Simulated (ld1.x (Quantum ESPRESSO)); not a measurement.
**How the rcutus of the p waves shapes an ultrasoft potential for Pm**

One potential is built and tested. Then the rcutus of the p waves is changed, to learn what it costs or gains.

Program: ld1.x (Quantum ESPRESSO) 7.5. Reference atom: BLYP, scalar-relativistic, spherical and spin-unpolarised. All values are calculated.

1 further run of the same task is left out (it didn't finish).

### 1 Starting point

The settings as typed:

* element: promethium (Pm, Z = 61)
* type: ultrasoft
* frozen core: [Kr] 4d10
* valence charge: 15
* reference configuration: 4f4.5 5s2 5p6 5d0.5 6s2 6p0
* partial waves: 5s (bound): rcut 1.85, rcutus 2.20 bohr; 6s (bound): rcut 1.85, rcutus 2.20 bohr; 5p (bound): rcut 2.45, rcutus 3.98 bohr; 6p (bound, empty): rcut 2.45, rcutus 3.98 bohr; 5d (bound): rcut 3.50, rcutus 3.70 bohr; 5d channel at 0.2 Ry: rcut 3.50, rcutus 3.70 bohr; 4f (bound): rcut 1.10, rcutus 1.40 bohr; 4f channel at 1.05 Ry: rcut 1.10, rcutus 1.40 bohr
* local potential: all-electron potential smoothed inside 2.10 bohr (lloc = -1)
* core correction: not asked for
* augmentation charge: PSQ, radius 0.85 bohr

### 2 Generation of the first potential

The input, Pm.in:

```
 &input
   title='Pm', zed=61., rel=1, dft='BLYP', iswitch=3,
   config='[Xe] 4f4.5 5d0.5 6s2 6p0',
   nld=4, rlderiv=4.30, eminld=-5.0, emaxld=5.0, deld=0.02
 /
 &inputp
   pseudotype=3, tm=.true., lloc=-1, rcloc=2.10,
   nlcc=.false.,
   which_augfun='PSQ', rmatch_augfun=0.85,
   file_pseudopw='Pm.UPF', file_wfcaegen='ae.wfc', file_wfcncgen='nc.wfc', file_beta='beta', file_chi='chi', file_wfcusgen='us.wfc'
 /
8
5S  1  0   2.00   0.00  1.85  2.20  0.0
6S  2  0   2.00   0.00  1.85  2.20  0.0
5P  2  1   6.00   0.00  2.45  3.98  0.0
6P  3  1   0.00   0.00  2.45  3.98  0.0
5D  3  2   0.50   0.00  3.50  3.70  0.0
5D  3  2   0.00   0.20  3.50  3.70  0.0
4F  4  3   4.50   0.00  1.10  1.40  0.0
4F  4  3   0.00   1.05  1.10  1.40  0.0
 &test
   configts(1)='4f4.5 5s2 5p6 5d0.5 6s2 6p0'
 /
```

Launch:

```sh
ld1.x < Pm.in > Pm.out
```

What the program wrote to Pm.out (without the banner and most projector matrices):

```text
     Program LD1 v.7.5
     --------------------------- All-electron run ----------------------------

     Pm
     scalar relativistic calculation

     atomic number is 61.00
     dft =BLYP   lsd =0 sic =0 latt =0  beta=0.20 tr2=1.0E-14
     Exchange-correlation= BLYP
                           (   1   3   1   3   0   0   0)
     mesh =1259 r(mesh) = 100.89962 a.u. xmin = -7.00 dx = 0.01250
     1 Ry =  13.60569312 eV, c = 137.03599908

     n l     nl                  e(Ry)          e(Ha)          e(eV)
     1 0     1S 1( 2.00)     -3309.8520     -1654.9260    -45032.8310
     2 0     2S 1( 2.00)      -538.3210      -269.1605     -7324.2310
     2 1     2P 1( 6.00)      -480.7614      -240.3807     -6541.0927
     3 0     3S 1( 2.00)      -117.5652       -58.7826     -1599.5556
     3 1     3P 1( 6.00)       -99.4964       -49.7482     -1353.7174
     4 0     4S 1( 2.00)       -23.5404       -11.7702      -320.2834
     4 1     4P 1( 6.00)       -17.6067        -8.8033      -239.5513
     3 2     3D 1(10.00)       -74.7294       -37.3647     -1016.7454
     5 0     5S 1( 2.00)        -3.1809        -1.5904       -43.2779
     5 1     5P 1( 6.00)        -1.7451        -0.8725       -23.7431
     4 2     4D 1(10.00)        -9.2279        -4.6140      -125.5524
     4 3     4F 1( 4.50)        -0.3253        -0.1626        -4.4254
     5 2     5D 1( 0.50)        -0.1586        -0.0793        -2.1579
     6 0     6S 1( 2.00)        -0.2655        -0.1328        -3.6127
     6 1     6P 1( 0.00)        -0.0841        -0.0421        -1.1448

     final scf error:  5.7E-15 reached in  34 iterations

     Etot =  -20042.658524 Ry,  -10021.329262 Ha, -272694.261247 eV

     Ekin =   21379.903949 Ry,   10689.951974 Ha,  290888.412124 eV
     Encl =  -48721.522900 Ry,  -24360.761450 Ha, -662890.089066 eV
     Eh   =    7757.456222 Ry,    3878.728111 Ha,  105545.568772 eV
     Exc  =    -458.495794 Ry,    -229.247897 Ha,   -6238.153077 eV

     normalization and overlap integrals

     s(1S/1S) =  1.000000  <r> =   0.0232  <r2> =    0.0007  r(max) =   0.0148
     s(2S/2S) =  1.000000  <r> =   0.0990  <r2> =    0.0116  r(max) =   0.0843
     s(2P/2P) =  1.000000  <r> =   0.0871  <r2> =    0.0093  r(max) =   0.0673
     s(3S/3S) =  1.000000  <r> =   0.2605  <r2> =    0.0776  r(max) =   0.2379
     s(3P/3P) =  1.000000  <r> =   0.2588  <r2> =    0.0776  r(max) =   0.2350
     s(4S/4S) =  1.000000  <r> =   0.5925  <r2> =    0.3961  r(max) =   0.5497
     s(4P/4P) =  1.000000  <r> =   0.6272  <r2> =    0.4473  r(max) =   0.5779
     s(3D/3D) =  1.000000  <r> =   0.2362  <r2> =    0.0657  r(max) =   0.1924
     s(5S/5S) =  1.000000  <r> =   1.4286  <r2> =    2.2964  r(max) =   1.2861
     s(5P/5P) =  1.000000  <r> =   1.6749  <r2> =    3.1903  r(max) =   1.4574
     s(4D/4D) =  1.000000  <r> =   0.6868  <r2> =    0.5473  r(max) =   0.6000
     s(4F/4F) =  1.000000  <r> =   1.0073  <r2> =    1.3803  r(max) =   0.6307
     s(5D/5D) =  1.000000  <r> =   3.0798  <r2> =   11.7699  r(max) =   2.1471
     s(6S/6S) =  1.000000  <r> =   4.2481  <r2> =   20.5501  r(max) =   3.5845
     s(6P/6P) =  1.000000  <r> =   6.0954  <r2> =   43.1135  r(max) =   4.8995

     ------------------------ End of All-electron run ------------------------

     --------------------- Generating US pseudopotential ---------------------

      Generating local potential from pseudized AE potential:
      Matching radius rcloc =   2.1000

      Local pseudo, rcloc= 2.094 Estimated cut-off energy=     5.70 Ry
      Wfc-us  5S rcutus= 2.201  Estimated cut-off energy=    11.27 Ry
      Wfc-us  6S rcutus= 2.201  Estimated cut-off energy=    22.43 Ry
      Wfc-us  5P rcutus= 4.011  Estimated cut-off energy=     5.69 Ry
      Wfc-us  6P rcutus= 4.011  Estimated cut-off energy=     4.45 Ry
      Wfc-us  5D rcutus= 3.721  Estimated cut-off energy=     8.36 Ry
      Wfc-us  5D rcutus= 3.721  Estimated cut-off energy=    12.58 Ry
      Wfc-us  4F rcutus= 1.404  Estimated cut-off energy=    80.28 Ry
      Wfc-us  4F rcutus= 1.404  Estimated cut-off energy=   111.90 Ry

     Q pseudized with Bessel functions
     Expected ecutrho=     748.1942 due to l1=  3   l2=  3

     ------------------- End of pseudopotential generation -------------------

     [... the all-electron block is printed once more ...]


     Computing logarithmic derivative in   4.29691

       Warning: n=3, l=1 expected 1 nodes, found 0
       Setting wfc to zero for this iteration
       (This warning will only be printed once per wavefunction)

       Zero norm: self consistency problem; state:  6 (l=  1, j=0.0)
     Computing logarithmic derivative in   4.29691
     Computing the partial wave expansion
     R is outside the sphere for l=    0 j= 0.00
     R is outside the sphere for l=    0 j= 0.00
     R is outside the sphere for l=    1 j= 0.00
     R is outside the sphere for l=    1 j= 0.00
     R is outside the sphere for l=    2 j= 0.00
     R is outside the sphere for l=    2 j= 0.00
     R is outside the sphere for l=    3 j= 0.00
     R is outside the sphere for l=    3 j= 0.00

     ---------------------- Testing the pseudopotential ----------------------

     Pm
     scalar relativistic calculation

     atomic number is 61.00   valence charge is 15.00
     dft =BLYP   lsd =0 sic =0 latt =0  beta=0.20 tr2=1.0E-14
     mesh =1259 r(mesh) = 100.89962 xmin = -7.00 dx = 0.01250

     n l     nl             e AE (Ry)        e PS (Ry)    De AE-PS (Ry)
     4 3     4F   1( 4.50)       -0.32526       -0.32513       -0.00013
     1 0     5S   1( 2.00)       -3.18086       -3.18084       -0.00002
     2 1     5P   1( 6.00)       -1.74508       -1.74502       -0.00006
     3 2     5D   1( 0.50)       -0.15860       -0.15858       -0.00003
     2 0     6S   1( 2.00)       -0.26553       -0.26552       -0.00000
     3 1     6P   1( 0.00)       -0.08414       -0.08414        0.00000

     eps = 3.1E-15  iter = 25

     Etot =  -20042.658524 Ry,  -10021.329262 Ha, -272694.261247 eV
     Etotps =  -137.692775 Ry,     -68.846387 Ha,   -1873.405637 eV

     Ekin =      36.754003 Ry,      18.377002 Ha,     500.063686 eV
     Encl =    -303.596531 Ry,    -151.798266 Ha,   -4130.641241 eV
     Ehrt =     123.636459 Ry,      61.818230 Ha,    1682.159723 eV
     Ecxc =     -16.484429 Ry,      -8.242215 Ha,    -224.282084 eV
     Epseu=      21.997724 Ry,      10.998862 Ha,     299.294279 eV

     ---------------------- End of pseudopotential test ----------------------
```

Run time: 2.6 s. Hardware: 1 thread, shared host. This counts the later configuration tests of the new file too.

Partial waves on a coarse radial grid (AE all-electron, PS pseudo):

| r (bohr) | 4f AE | 4f PS | 5d AE | 5d PS |
| --- | --- | --- | --- | --- |
| 0.199 | 0.2975 | 0.0070 | 0.1275 | 0.0010 |
| 0.398 | 0.8184 | 0.0899 | -0.1884 | 0.0080 |
| 0.597 | 1.0004 | 0.3167 | -0.2292 | 0.0259 |
| 0.796 | 0.9558 | 0.5960 | -0.0607 | 0.0578 |
| 0.995 | 0.8364 | 0.7435 | 0.1448 | 0.1045 |
| 1.194 | 0.7076 | 0.7032 | 0.3178 | 0.1643 |
| 1.393 | 0.5906 | 0.5906 | 0.4428 | 0.2333 |
| 1.592 | 0.4903 | 0.4903 | 0.5240 | 0.3060 |
| 1.791 | 0.4068 | 0.4068 | 0.5704 | 0.3760 |
| 1.990 | 0.3381 | 0.3381 | 0.5917 | 0.4376 |
| 2.189 | 0.2820 | 0.2820 | 0.5953 | 0.4859 |
| 2.388 | 0.2362 | 0.2362 | 0.5870 | 0.5181 |
| 2.587 | 0.1987 | 0.1987 | 0.5710 | 0.5334 |
| 2.786 | 0.1679 | 0.1679 | 0.5499 | 0.5331 |
| 2.985 | 0.1425 | 0.1425 | 0.5259 | 0.5205 |
| 3.184 | 0.1215 | 0.1215 | 0.5003 | 0.4995 |
| 3.383 | 0.1039 | 0.1039 | 0.4739 | 0.4741 |
| 3.582 | 0.0891 | 0.0891 | 0.4476 | 0.4476 |
| 3.781 | 0.0768 | 0.0768 | 0.4216 | 0.4216 |
| 3.980 | 0.0663 | 0.0663 | 0.3962 | 0.3962 |
| 4.179 | 0.0573 | 0.0573 | 0.3716 | 0.3716 |
| 4.378 | 0.0497 | 0.0497 | 0.3480 | 0.3480 |
| 4.577 | 0.0432 | 0.0432 | 0.3254 | 0.3254 |
| 4.776 | 0.0376 | 0.0376 | 0.3038 | 0.3038 |
| 4.975 | 0.0327 | 0.0327 | 0.2834 | 0.2834 |
| 5.174 | 0.0286 | 0.0286 | 0.2640 | 0.2640 |

(Part 1 of 2 ends here.)
